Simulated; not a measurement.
# GeH3 (SMILES [GeH3]) at UPBE/def2-TZVPP

What is the vertical doublet–quartet gap of GeH3 at UPBE/def2-TZVPP? 

The results are computed with an electronic-structure code.

41 further runs of the same task are left out: 41 set aside as unsound or not needed.

## Step 1: The system as given

The species is GeH3 (4 atoms), meant as a doublet with charge 0. SMILES: `[GeH3]`. The coordinates come from a PBE0-D4/def2-TZVP relaxation.

Bond lengths: Ge1–H2 1.539 Å, Ge1–H3 1.539 Å, Ge1–H4 1.539 Å. Angles: H2–Ge1–H3 111.1°, H2–Ge1–H4 111.1°, H3–Ge1–H4 111.1°.

## Step 2: A single-point energy at UPBE/def2-TZVPP

run.yaml reads:

```yaml
basis:
  gaussian:
    orbitals: def2-TZVPP
crystal:
  periodic: [false, false, false]
  atoms:
    - {symbol: Ge, position_ang: [0.214600, -0.125900, -0.249400]}
    - {symbol: H, position_ang: [1.055000, 0.109600, 1.018300]}
    - {symbol: H, position_ang: [-0.882800, -1.175900, -0.000100]}
    - {symbol: H, position_ang: [-0.386800, 1.192200, -0.768800]}
magnetization:
  spin_polarized: true
  initial_magnetization: 1
hamiltonian:
  xc: pbe
accuracy: high
output:
  orbitals: {seedname: orbitals}
```

Run with:

```
dft run run.yaml --threads 1 --pin off --max-ram 3480MiB --events-out events.jsonl --progress --plain --runs-dir runs
```

The program printed:

```text
Warning: RAYON_NUM_THREADS=1 ignored (pool sized by the plan → 1); use --threads N
Functional definition: PBE
  name "PBE"
  parameter kappa = 0.804
  parameter beta = 0.06672455060314922
  exchange = pbe_x(kappa = kappa, mu = beta*pi^2/3)
  correlation = pbe_c(beta = beta)
1427 factors; integrals over basis functions are off by at most 4.4e-9 eV
mean field evaluation 1: about -56555.9084 eV, gradient 1.7e1 eV
mean field evaluation 2: about -56556.1678 eV, gradient 1.9e1 eV
mean field evaluation 4: about -56556.7439 eV, gradient 3.3e-1 eV
mean field evaluation 8: about -56556.7373 eV, gradient 2.6e-2 eV
mean field evaluation 16: about -56556.7373 eV, gradient 1.3e-6 eV
mean field -56556.73725622 eV, -2078.4217586326 hartree, gradient 6.2e-8 eV, S^2 0.751791; 0 other end points of the search recorded, 0 dependent functions left out
reference -56556.73725914 eV, -2078.4217587399 hartree; 18, 17 occupied and 72, 73 virtual orbitals, 1427 factors
Total energy: -56556.73725914 eV, -2078.4217587399 hartree
```

Wall time 4.8 s (1 thread of Arm Neoverse V1, shared host); peak memory 0.2 GiB.

## Step 3: The quartet, same level

input.yaml reads:

```yaml
crystal:
  periodic: [false, false, false]
  atoms:
    - symbol: Ge
      position_ang: [0.214600, -0.125900, -0.249400]
    - symbol: H
      position_ang: [1.055000, 0.109600, 1.018300]
    - symbol: H
      position_ang: [-0.882800, -1.175900, -0.000100]
    - symbol: H
      position_ang: [-0.386800, 1.192200, -0.768800]
basis:
  gaussian: {orbitals: def2-TZVPP}
magnetization: {spin_polarized: true, initial_magnetization: 3}
hamiltonian: {xc: pbe}
accuracy: high
output: {orbitals: {seedname: orbitals}}
```

Run with:

```
dft run input.yaml --threads 1 --pin off --max-ram 3480MiB --events-out events.jsonl --progress --plain --runs-dir runs
```

The program printed:

```text
Warning: RAYON_NUM_THREADS=1 ignored (pool sized by the plan → 1); use --threads N
[... 6 set-up lines as earlier in the session ...]
1427 factors; integrals over basis functions are off by at most 4.4e-9 eV
mean field evaluation 1: about -56547.8618 eV, gradient 1.7e1 eV
mean field evaluation 2: about -56544.4678 eV, gradient 2.6e1 eV
mean field evaluation 4: about -56548.1984 eV, gradient 8.1e0 eV
mean field evaluation 8: about -56548.9621 eV, gradient 1.9e0 eV
mean field evaluation 16: about -56549.0137 eV, gradient 8.2e-2 eV
mean field evaluation 32: about -56549.0138 eV, gradient 2.6e-7 eV
mean field evaluation 64: about -56549.0139 eV, gradient 1.0e-3 eV
mean field evaluation 96: about -56547.4696 eV, gradient 9.8e0 eV
mean field evaluation 128: about -56548.8450 eV, gradient 4.2e0 eV
mean field -56549.01401479 eV, -2078.1379347453 hartree, gradient 5.0e-8 eV, S^2 3.752940; 16 other end points of the search recorded, 0 dependent functions left out
reference -56549.01401770 eV, -2078.1379348521 hartree; 19, 16 occupied and 71, 74 virtual orbitals, 1427 factors
Total energy: -56549.01401770 eV, -2078.1379348521 hartree
```

Run time: 31 s. Hardware: 1 thread of Arm Neoverse V1, shared host; peak memory 0.22 GiB.

## Step 4: Outcome

At UPBE/def2-TZVPP:

| quantity | value |
| --- | --- |
| doublet: total energy | -2078.42176 Eh |
| doublet: HOMO energy (highest over α and β) | -5.21 eV |
| doublet: LUMO energy (lowest over α and β) | -3.72 eV |
| doublet: ⟨S²⟩ | 0.752 |
| quartet: total energy | -2078.13793 Eh |
| quartet: HOMO energy (highest over α and β) | -1.38 eV |
| quartet: ⟨S²⟩ | 3.753 |
| vertical energy of the quartet above the doublet | 7.723 eV |

**Reading.** At this shape the quartet lies 7.72 eV (745 kJ/mol) above the doublet.
